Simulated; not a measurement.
**CH2I2: levels of theory**

Aim: for CH2I2, compare levels of theory; the runs are harmonic vibrations, relaxing the atoms, batch in weak fields and batch of displaced points.

Program: an electronic-structure code. Level of theory: DFT r2SCAN, Gaussian basis def2-TZVPP, and further levels as typed in the inputs. These are calculated values, not measurements.

**1. Starting point**

Bond lengths: I1–C2 2.138 Å, C2–I3 2.138 Å, C2–H4 1.083 Å, C2–H5 1.083 Å. Angles: I1–C2–I3 115.6°, I1–C2–H4 107.3°, I1–C2–H5 107.3°, I3–C2–H4 107.3°, I3–C2–H5 107.3°, H4–C2–H5 112.3°.

Structure file:

```xyz
5

I    -1.7870    0.9663   -0.0179
C    -0.0049   -0.2146    0.0020
I     1.8295    0.8834    0.0007
H    -0.0232   -0.8090    0.9066
H    -0.0144   -0.8260   -0.8914
```

**2. Harmonic vibrations: CH2I2**

It takes the final geometry of an earlier run.

input.yaml reads:

```yaml
crystal:
  periodic: [false, false, false]
  atoms:
    - { symbol: I, position_ang: [-1.78698072, 0.9662991, -0.01786768] }
    - { symbol: C, position_ang: [-0.00492996, -0.21463875, 0.00200033] }
    - { symbol: I, position_ang: [1.82949478, 0.88335888, 0.00065869] }
    - { symbol: H, position_ang: [-0.02319752, -0.80904308, 0.9065704] }
    - { symbol: H, position_ang: [-0.01437657, -0.82597614, -0.89135174] }
basis:
  gaussian: { orbitals: def2-TZVPP }
hamiltonian:
  xc: r2scan
phonons: {}
```

Launch:

```
$ dft run input.yaml --threads 4 --pin off --max-ram 14336MiB --backend cpu --events-out ev --progress --plain --runs-dir out
```

Output (excerpt; [...] marks lines left out):

```text
Warning: RAYON_NUM_THREADS=4 ignored (pool sized by the plan → 4); use --threads N
[...]
Functional definition: r2SCAN
[...]
1032 factors; their error is unknown
[...]
mean field -17277.60595967 eV, -634.9403078359 hartree, gradient 1.4e-5 eV, S^2 0.000000; 0 other end points of the search recorded, 0 dependent functions left out
[...]
reference -17277.60596900 eV, -634.9403081789 hartree; 29, 29 occupied and 130, 130 virtual orbitals, 1032 factors
[...]
1032 factors; their error is unknown
mean field -17277.60594305 eV, -634.9403072253 hartree, gradient 5.7e-6 eV, S^2 0.000000; 0 other end points of the search recorded, 0 dependent functions left out
[...]
reference -17277.60595239 eV, -634.9403075683 hartree; 29, 29 occupied and 130, 130 virtual orbitals, 1032 factors
[...]
1032 factors; their error is unknown
[...]
mean field -17277.60594295 eV, -634.9403072216 hartree, gradient 5.7e-6 eV, S^2 0.000000; 0 other end points of the search recorded, 0 dependent functions left out
[...]
reference -17277.60595229 eV, -634.9403075646 hartree; 29, 29 occupied and 130, 130 virtual orbitals, 1032 factors
[...]
1032 factors; their error is unknown
mean field -17277.60594234 eV, -634.9403071992 hartree, gradient 5.7e-6 eV, S^2 0.000000; 0 other end points of the search recorded, 0 dependent functions left out
[...]
reference -17277.60595168 eV, -634.9403075422 hartree; 29, 29 occupied and 130, 130 virtual orbitals, 1032 factors
[...]
1032 factors; their error is unknown
mean field -17277.60592016 eV, -634.9403063841 hartree, gradient 5.7e-6 eV, S^2 0.000000; 0 other end points of the search recorded, 0 dependent functions left out
[...]
reference -17277.60592950 eV, -634.9403067272 hartree; 29, 29 occupied and 130, 130 virtual orbitals, 1032 factors
[...]
1032 factors; their error is unknown
mean field -17277.60591221 eV, -634.9403060918 hartree, gradient 5.7e-6 eV, S^2 0.000000; 0 other end points of the search recorded, 0 dependent functions left out
[...]
reference -17277.60592154 eV, -634.9403064348 hartree; 29, 29 occupied and 130, 130 virtual orbitals, 1032 factors
[...]
1032 factors; their error is unknown
mean field -17277.60591239 eV, -634.9403060986 hartree, gradient 5.7e-6 eV, S^2 0.000000; 0 other end points of the search recorded, 0 dependent functions left out
[...]
reference -17277.60592173 eV, -634.9403064416 hartree; 29, 29 occupied and 130, 130 virtual orbitals, 1032 factors
Total energy: -17277.60596900 eV, -634.9403081789 hartree
Atom 0 at    -1.786981     0.966299    -0.017868 Å, force     0.000012     0.000006    -0.000000 eV/Å
Atom 1 at    -0.004930    -0.214639     0.002000 Å, force     0.000000     0.000018    -0.000000 eV/Å
Atom 2 at     1.829495     0.883359     0.000659 Å, force    -0.000012     0.000007    -0.000000 eV/Å
Atom 3 at    -0.023198    -0.809043     0.906570 Å, force    -0.000000    -0.000016     0.000015 eV/Å
Atom 4 at    -0.014377    -0.825976    -0.891352 Å, force    -0.000000    -0.000016    -0.000015 eV/Å
Dipole moment:    -0.005790    -0.251948     0.002345 e Å
Vibrations: 117.33 491.86 566.38 725.12 1055.87 1131.59 1401.54 3128.93 3224.55 cm⁻¹, zero-point energy 0.734183 eV
```

Run time: 10 s. Hardware: 4 threads of Intel Xeon Platinum 8488C (Sapphire Rapids), shared host; peak memory 0.23 GiB.

Harmonic frequencies from the force constants, with rigid motions projected out (i: imaginary):

| mode | cm⁻¹ | IR (km/mol) |
| --- | --- | --- |
| 1 | 117 | 0.0 |
| 2 | 492 | 0.3 |
| 3 | 567 | 71.1 |
| 4 | 725 | 7.8 |
| 5 | 1056 | 0.0 |
| 6 | 1132 | 101.0 |
| 7 | 1402 | 0.2 |
| 8 | 3129 | 0.0 |
| 9 | 3225 | 4.6 |

**3. Relaxing the atoms: B3LYP, Gaussian basis def2-TZVPP**

input.yaml reads:

```yaml
relax:
  f_tol: 0.001
  max_steps: 200
crystal:
  periodic: [false, false, false]
  atoms:
    - { symbol: I, position_ang: [-1.67869, 1.0558, -0.01818] }
    - { symbol: C, position_ang: [-0.00567, -0.24684, 0.0023] }
    - { symbol: I, position_ang: [1.72543, 0.97773, -0.00074] }
    - { symbol: H, position_ang: [-0.02486, -0.88503, 0.89118] }
    - { symbol: H, position_ang: [-0.0162, -0.90166, -0.87455] }
basis:
  gaussian: { orbitals: def2-TZVPP }
hamiltonian:
  xc: { name: B3LYP }
```

Launch:

```
$ dft run input.yaml --threads 4 --pin off --max-ram 14336MiB --backend cpu --events-out ev --progress --plain --runs-dir out
```

Output (excerpt; [...] marks lines left out):

```text
Warning: RAYON_NUM_THREADS=4 ignored (pool sized by the plan → 4); use --threads N
[...]
Functional definition: B3LYP
[...]
1120 factors; their error is unknown
[...]
mean field -17277.09629082 eV, -634.9215778511 hartree, gradient 4.8e-5 eV, S^2 0.000000; 0 other end points of the search recorded, 0 dependent functions left out
[...]
reference -17277.09650288 eV, -634.9215856441 hartree; 29, 29 occupied and 130, 130 virtual orbitals, 1120 factors
relax step   1: F+E_penalty+E_count = -17277.09629082 eV  Δ(F+E_penalty+E_count) = +0.000e0 eV  max|allowed force component| = 7.954e-1 eV/Å  Δτ_max = 0.0000 Å  (29 SCF iters, accepted)
[...]
relax step   5: F+E_penalty+E_count = -17277.21803138 eV  Δ(F+E_penalty+E_count) = -1.533e-4 eV  max|allowed force component| = 1.418e-2 eV/Å  Δτ_max = 0.0020 Å  (33 SCF iters, accepted)
[...]
relax step   6: F+E_penalty+E_count = -17277.21804749 eV  Δ(F+E_penalty+E_count) = -1.611e-5 eV  max|allowed force component| = 6.790e-4 eV/Å  Δτ_max = 0.0007 Å  (33 SCF iters, accepted)
1120 factors; their error is unknown
[...]
mean field -17277.21804749 eV, -634.9260523263 hartree, gradient 1.3e-5 eV, S^2 0.000000; 1 other end points of the search recorded, 0 dependent functions left out
[...]
reference -17277.21826229 eV, -634.9260602200 hartree; 29, 29 occupied and 130, 130 virtual orbitals, 1120 factors
Total energy: -17277.21826229 eV, -634.9260602200 hartree
Atom 0 at    -1.800105     0.966704    -0.017935 Å, force    -0.000347     0.000333    -0.000007 eV/Å
Atom 1 at    -0.004916    -0.214035     0.001995 Å, force    -0.000014    -0.000616     0.000006 eV/Å
Atom 2 at     1.842624     0.883162     0.000724 Å, force     0.000362     0.000316     0.000001 eV/Å
Atom 3 at    -0.023193    -0.809479     0.903439 Å, force     0.000007    -0.000023    -0.000679 eV/Å
Atom 4 at    -0.014400    -0.826353    -0.888213 Å, force    -0.000008    -0.000010     0.000679 eV/Å
Dipole moment:    -0.005503    -0.239431     0.002228 e Å
```

Run time: 9.6 s. Hardware: 4 threads of Intel Xeon Platinum 8488C (Sapphire Rapids), shared host; peak memory 0.39 GiB.

Step by step:

| step | E - E(step 1) (eV) | largest force component (eV/Å) |
| --- | --- | --- |
| 1 | 0.0000 | 0.7954 |
| 2 | -0.1019 | 0.3742 |
| 3 | -0.1027 | 1.0317 |
| 4 | -0.1216 | 0.0705 |
| 5 | -0.1217 | 0.0142 |
| 6 | -0.1218 | 0.0007 |

Step 1 is the start.

Before: Bond lengths: I1–C2 2.120 Å, C2–I3 2.120 Å, C2–H4 1.094 Å, C2–H5 1.094 Å. Angles: I1–C2–I3 106.8°, I1–C2–H4 110.6°, I1–C2–H5 110.6°, I3–C2–H4 110.6°, I3–C2–H5 110.6°, H4–C2–H5 107.6°.

After: Bond lengths: I1–C2 2.149 Å, C2–I3 2.149 Å, C2–H4 1.081 Å, C2–H5 1.081 Å. Angles: I1–C2–I3 116.0°, I1–C2–H4 107.2°, I1–C2–H5 107.2°, I3–C2–H4 107.2°, I3–C2–H5 107.2°, H4–C2–H5 112.0°.

**4. Batch in weak fields**

It takes final geometries of earlier steps.

input.yaml reads:

```yaml
hamiltonian:
  xc: { name: B3LYP }
batch:
  members: [f0p.yaml, f0m.yaml, f1p.yaml, f1m.yaml, f2p.yaml, f2m.yaml]
output:
  forces: true
scf:
  lower_state_search: "off"
# f0m.yaml, one of 6 members:
crystal:
  periodic: [false, false, false]
  atoms:
    - { symbol: I, position_ang: [-1.80010487, 0.9667041, -0.0179353] }
    - { symbol: C, position_ang: [-0.00491607, -0.21403454, 0.0019947] }
    - { symbol: I, position_ang: [1.84262375, 0.88316182, 0.00072439] }
    - { symbol: H, position_ang: [-0.02319273, -0.80947865, 0.90343935] }
    - { symbol: H, position_ang: [-0.01440008, -0.82635273, -0.88821313] }
basis:
  gaussian:
    orbitals: def2-TZVPP
    point_charges:
      - { charge: 2.500062, position_ang: [60.000002, 0.0, 2.0e-06] }
      - { charge: -2.500062, position_ang: [-59.999998, 0.0, 2.0e-06] }
```

Launch:

```
$ dft run input.yaml --threads 4 --pin off --max-ram 14336MiB --backend cpu --events-out ev --progress --plain --runs-dir out
```

Output (excerpt; [...] marks lines left out):

```text
Warning: RAYON_NUM_THREADS=4 ignored (pool sized by the plan → 4); use --threads N
[...]
[... 1 set-up line as earlier in the session ...]
[...]
Member 2: Total energy: -17277.21358387 eV, -634.9258882911 hartree
Member 2: Atom 0 at    -1.800105     0.966704    -0.017935 Å, force    -0.000071    -0.000224    -0.000004 eV/Å
Member 2: Atom 1 at    -0.004916    -0.214035     0.001995 Å, force    -0.000513     0.000748    -0.000077 eV/Å
Member 2: Atom 2 at     1.842624     0.883162     0.000724 Å, force     0.000414    -0.000141     0.000002 eV/Å
Member 2: Atom 3 at    -0.023193    -0.809479     0.903439 Å, force     0.000093    -0.000202    -0.000660 eV/Å
Member 2: Atom 4 at    -0.014400    -0.826353    -0.888213 Å, force     0.000078    -0.000178     0.000740 eV/Å
Member 2: Dipole moment:    -0.005727    -0.226891     0.002213 e Å
[...]
Member 4: Atom 4 at    -0.014400    -0.826353    -0.888213 Å, force    -0.000040    -0.000715     0.002217 eV/Å
Member 4: Dipole moment:    -0.005444    -0.239446     0.013287 e Å
Member 4: Checks for a lower state left out: stability, starts, cluster_reference, orbital_swaps, neighbouring_geometries, increment
Member 5: Total energy: -17277.21832778 eV, -634.9260626266 hartree
Member 5: Atom 0 at    -1.800105     0.966704    -0.017935 Å, force    -0.000321     0.000330     0.000737 eV/Å
Member 5: Atom 1 at    -0.004916    -0.214035     0.001995 Å, force    -0.000147    -0.000577     0.001513 eV/Å
Member 5: Atom 2 at     1.842624     0.883162     0.000724 Å, force     0.000399     0.000325     0.000746 eV/Å
Member 5: Atom 3 at    -0.023193    -0.809479     0.903439 Å, force     0.000025    -0.000786    -0.002156 eV/Å
Member 5: Atom 4 at    -0.014400    -0.826353    -0.888213 Å, force     0.000044     0.000707    -0.000837 eV/Å
Member 5: Dipole moment:    -0.005559    -0.239416    -0.008831 e Å
Member 5: Checks for a lower state left out: stability, starts, cluster_reference, orbital_swaps, neighbouring_geometries, increment
```

It took 7.2 s on 4 threads of Intel Xeon Platinum 8488C (Sapphire Rapids), shared host; peak memory 1.1 GiB.

**5. Harmonic vibrations**


input.yaml reads:

```yaml
crystal:
  periodic: [false, false, false]
  atoms:
    - { symbol: I, position_ang: [-1.80010487, 0.9667041, -0.0179353] }
    - { symbol: C, position_ang: [-0.00491607, -0.21403454, 0.0019947] }
    - { symbol: I, position_ang: [1.84262375, 0.88316182, 0.00072439] }
    - { symbol: H, position_ang: [-0.02319273, -0.80947865, 0.90343935] }
    - { symbol: H, position_ang: [-0.01440008, -0.82635273, -0.88821313] }
basis:
  gaussian: { orbitals: def2-TZVPP }
hamiltonian:
  xc: { name: B3LYP }
phonons: {}
```

Launch:

```
$ dft run input.yaml --threads 4 --pin off --max-ram 14336MiB --backend cpu --events-out ev --progress --plain --runs-dir out
```

Output (excerpt; [...] marks lines left out):

```text
Warning: RAYON_NUM_THREADS=4 ignored (pool sized by the plan → 4); use --threads N
[...]
[... 1 set-up line as earlier in the session ...]
[...]
1120 factors; their error is unknown
[...]
mean field -17277.21804749 eV, -634.9260523263 hartree, gradient 3.8e-5 eV, S^2 0.000000; 0 other end points of the search recorded, 0 dependent functions left out
[...]
reference -17277.21826229 eV, -634.9260602200 hartree; 29, 29 occupied and 130, 130 virtual orbitals, 1120 factors
[...]
1120 factors; their error is unknown
mean field -17277.21803228 eV, -634.9260517672 hartree, gradient 2.9e-6 eV, S^2 0.000000; 0 other end points of the search recorded, 0 dependent functions left out
[...]
reference -17277.21824707 eV, -634.9260596607 hartree; 29, 29 occupied and 130, 130 virtual orbitals, 1120 factors
[...]
1120 factors; their error is unknown
[...]
1120 factors; their error is unknown
mean field -17277.21799890 eV, -634.9260505406 hartree, gradient 2.9e-6 eV, S^2 0.000000; 0 other end points of the search recorded, 0 dependent functions left out
[...]
reference -17277.21821372 eV, -634.9260584351 hartree; 29, 29 occupied and 130, 130 virtual orbitals, 1120 factors
Total energy: -17277.21826229 eV, -634.9260602200 hartree
Atom 0 at    -1.800105     0.966704    -0.017935 Å, force    -0.000346     0.000332    -0.000005 eV/Å
Atom 1 at    -0.004916    -0.214035     0.001995 Å, force    -0.000014    -0.000614     0.000006 eV/Å
Atom 2 at     1.842624     0.883162     0.000724 Å, force     0.000361     0.000316    -0.000001 eV/Å
Atom 3 at    -0.023193    -0.809479     0.903439 Å, force     0.000003    -0.000023    -0.000679 eV/Å
Atom 4 at    -0.014400    -0.826353    -0.888213 Å, force    -0.000004    -0.000010     0.000679 eV/Å
Dipole moment:    -0.005503    -0.239431     0.002228 e Å
Vibrations: 115.33 481.68 563.84 721.59 1054.25 1139.45 1413.01 3137.11 3226.00 cm⁻¹, zero-point energy 0.734745 eV
```

Run time: 11 s. Hardware: 4 threads of Intel Xeon Platinum 8488C (Sapphire Rapids), shared host; peak memory 0.38 GiB.

Harmonic frequencies from the force constants, with rigid motions projected out (i: imaginary):

| mode | cm⁻¹ | IR (km/mol) |
| --- | --- | --- |
| 1 | 115 | 0.0 |
| 2 | 482 | 0.2 |
| 3 | 564 | 60.0 |
| 4 | 722 | 7.6 |
| 5 | 1054 | 0.0 |
| 6 | 1140 | 106.4 |
| 7 | 1413 | 0.2 |
| 8 | 3137 | 0.1 |
| 9 | 3226 | 4.1 |

**6. Relaxing the atoms: PBE0, Gaussian basis def2-TZVPP**

input.yaml reads:

```yaml
relax:
  f_tol: 0.001
  max_steps: 200
crystal:
  periodic: [false, false, false]
  atoms:
    - { symbol: I, position_ang: [-1.67869, 1.0558, -0.01818] }
    - { symbol: C, position_ang: [-0.00567, -0.24684, 0.0023] }
    - { symbol: I, position_ang: [1.72543, 0.97773, -0.00074] }
    - { symbol: H, position_ang: [-0.02486, -0.88503, 0.89118] }
    - { symbol: H, position_ang: [-0.0162, -0.90166, -0.87455] }
basis:
  gaussian: { orbitals: def2-TZVPP }
hamiltonian:
  xc: pbe0
```

Launch:

```
$ dft run input.yaml --threads 4 --pin off --max-ram 14336MiB --backend cpu --events-out ev --progress --plain --runs-dir out
```

Output (excerpt; [...] marks lines left out):

```text
Warning: RAYON_NUM_THREADS=4 ignored (pool sized by the plan → 4); use --threads N
[...]
Functional definition: PBE0
[...]
1134 factors; their error is unknown
[...]
mean field -17271.28677805 eV, -634.7080821947 hartree, gradient 3.1e-5 eV, S^2 0.000000; 0 other end points of the search recorded, 0 dependent functions left out
[...]
reference -17271.28680150 eV, -634.7080830565 hartree; 29, 29 occupied and 130, 130 virtual orbitals, 1134 factors
relax step   1: F+E_penalty+E_count = -17271.28677805 eV  Δ(F+E_penalty+E_count) = +0.000e0 eV  max|allowed force component| = 4.667e-1 eV/Å  Δτ_max = 0.0000 Å  (29 SCF iters, accepted)
[...]
relax step   6: F+E_penalty+E_count = -17271.37769645 eV  Δ(F+E_penalty+E_count) = -4.326e-5 eV  max|allowed force component| = 9.483e-3 eV/Å  Δτ_max = 0.0012 Å  (33 SCF iters, accepted)
[...]
relax step   7: F+E_penalty+E_count = -17271.37769940 eV  Δ(F+E_penalty+E_count) = -2.960e-6 eV  max|allowed force component| = 7.346e-4 eV/Å  Δτ_max = 0.0005 Å  (33 SCF iters, accepted)
1134 factors; their error is unknown
mean field -17271.37769940 eV, -634.7114234929 hartree, gradient 1.5e-5 eV, S^2 0.000000; 1 other end points of the search recorded, 0 dependent functions left out
[...]
reference -17271.37772295 eV, -634.7114243582 hartree; 29, 29 occupied and 130, 130 virtual orbitals, 1134 factors
Total energy: -17271.37772295 eV, -634.7114243582 hartree
Atom 0 at    -1.772494     0.964793    -0.017782 Å, force    -0.000291     0.000241    -0.000003 eV/Å
Atom 1 at    -0.004832    -0.210381     0.001961 Å, force    -0.000017    -0.000735     0.000007 eV/Å
Atom 2 at     1.814954     0.882519     0.000595 Å, force     0.000301     0.000228    -0.000001 eV/Å
Atom 3 at    -0.023205    -0.810027     0.903558 Å, force     0.000004     0.000130    -0.000301 eV/Å
Atom 4 at    -0.014413    -0.826903    -0.888322 Å, force     0.000002     0.000136     0.000299 eV/Å
Dipole moment:    -0.005615    -0.244336     0.002274 e Å
```

Run time: 11 s. Hardware: 4 threads of Intel Xeon Platinum 8488C (Sapphire Rapids), shared host; peak memory 0.39 GiB.

Relaxation path:

| step | E - E(step 1) (eV) | largest force component (eV/Å) |
| --- | --- | --- |
| 1 | 0.0000 | 0.4667 |
| 2 | -0.0653 | 0.4088 |
| 3 | -0.0502 | 1.6377 |
| 4 | -0.0886 | 0.1135 |
| 5 | -0.0909 | 0.0409 |
| 6 | -0.0909 | 0.0095 |
| 7 | -0.0909 | 0.0007 |

Step 1 is the start. Step 3 was tried and not accepted.

Before: Bond lengths: I1–C2 2.120 Å, C2–I3 2.120 Å, C2–H4 1.094 Å, C2–H5 1.094 Å. Angles: I1–C2–I3 106.8°, I1–C2–H4 110.6°, I1–C2–H5 110.6°, I3–C2–H4 110.6°, I3–C2–H5 110.6°, H4–C2–H5 107.6°.

After: Bond lengths: I1–C2 2.123 Å, C2–I3 2.123 Å, C2–H4 1.083 Å, C2–H5 1.083 Å. Angles: I1–C2–I3 115.4°, I1–C2–H4 107.5°, I1–C2–H5 107.5°, I3–C2–H4 107.5°, I3–C2–H5 107.5°, H4–C2–H5 111.7°.

**7. Batch in weak fields**

It takes final geometries of earlier steps.

input.yaml reads:

```yaml
hamiltonian:
  xc: pbe0
batch:
  members: [f0p.yaml, f0m.yaml, f1p.yaml, f1m.yaml, f2p.yaml, f2m.yaml]
output:
  forces: true
scf:
  lower_state_search: "off"
# f0m.yaml, one of 6 members:
crystal:
  periodic: [false, false, false]
  atoms:
    - { symbol: I, position_ang: [-1.7724941, 0.96479291, -0.0177823] }
    - { symbol: C, position_ang: [-0.00483207, -0.21038136, 0.00196074] }
    - { symbol: I, position_ang: [1.81495432, 0.88251853, 0.00059511] }
    - { symbol: H, position_ang: [-0.02320503, -0.81002698, 0.90355811] }
    - { symbol: H, position_ang: [-0.01441312, -0.82690309, -0.88832166] }
basis:
  gaussian:
    orbitals: def2-TZVPP
    point_charges:
      - { charge: 2.500062, position_ang: [60.000002, 0.0, 2.0e-06] }
      - { charge: -2.500062, position_ang: [-59.999998, 0.0, 2.0e-06] }
```

Launch:

```
$ dft run input.yaml --threads 4 --pin off --max-ram 14336MiB --backend cpu --events-out ev --progress --plain --runs-dir out
```

Output (excerpt; [...] marks lines left out):

```text
Warning: RAYON_NUM_THREADS=4 ignored (pool sized by the plan → 4); use --threads N
[...]
[... 1 set-up line as earlier in the session ...]
[...]
Member 2: Total energy: -17271.37294602 eV, -634.7112488091 hartree
Member 2: Atom 0 at    -1.772494     0.964793    -0.017782 Å, force    -0.000220    -0.000228    -0.000003 eV/Å
Member 2: Atom 1 at    -0.004832    -0.210381     0.001961 Å, force    -0.000477     0.000112    -0.000074 eV/Å
Member 2: Atom 2 at     1.814954     0.882519     0.000595 Å, force     0.000524    -0.000172    -0.000000 eV/Å
Member 2: Atom 3 at    -0.023205    -0.810027     0.903558 Å, force     0.000088     0.000136    -0.000285 eV/Å
Member 2: Atom 4 at    -0.014413    -0.826903    -0.888322 Å, force     0.000086     0.000154     0.000361 eV/Å
Member 2: Dipole moment:    -0.005825    -0.231850     0.002260 e Å
[...]
Member 5: Atom 4 at    -0.014413    -0.826903    -0.888322 Å, force     0.000052     0.000785    -0.001347 eV/Å
Member 5: Dipole moment:    -0.005668    -0.244321    -0.008799 e Å
Member 5: Checks for a lower state left out: stability, starts, cluster_reference, orbital_swaps, neighbouring_geometries, increment
Member 4: Total energy: -17271.37787937 eV, -634.7114301065 hartree
Member 4: Atom 0 at    -1.772494     0.964793    -0.017782 Å, force    -0.000334     0.000259    -0.000768 eV/Å
Member 4: Atom 1 at    -0.004832    -0.210381     0.001961 Å, force     0.000088    -0.000753    -0.001820 eV/Å
Member 4: Atom 2 at     1.814954     0.882519     0.000595 Å, force     0.000269     0.000210    -0.000764 eV/Å
Member 4: Atom 3 at    -0.023205    -0.810027     0.903558 Å, force     0.000004     0.000786     0.001382 eV/Å
Member 4: Atom 4 at    -0.014413    -0.826903    -0.888322 Å, force    -0.000027    -0.000502     0.001968 eV/Å
Member 4: Dipole moment:    -0.005561    -0.244350     0.013346 e Å
Member 4: Checks for a lower state left out: stability, starts, cluster_reference, orbital_swaps, neighbouring_geometries, increment
```

Wall time 8 s (4 threads of Intel Xeon Platinum 8488C (Sapphire Rapids), shared host); peak memory 1.1 GiB.

[end of part 1 of 2]
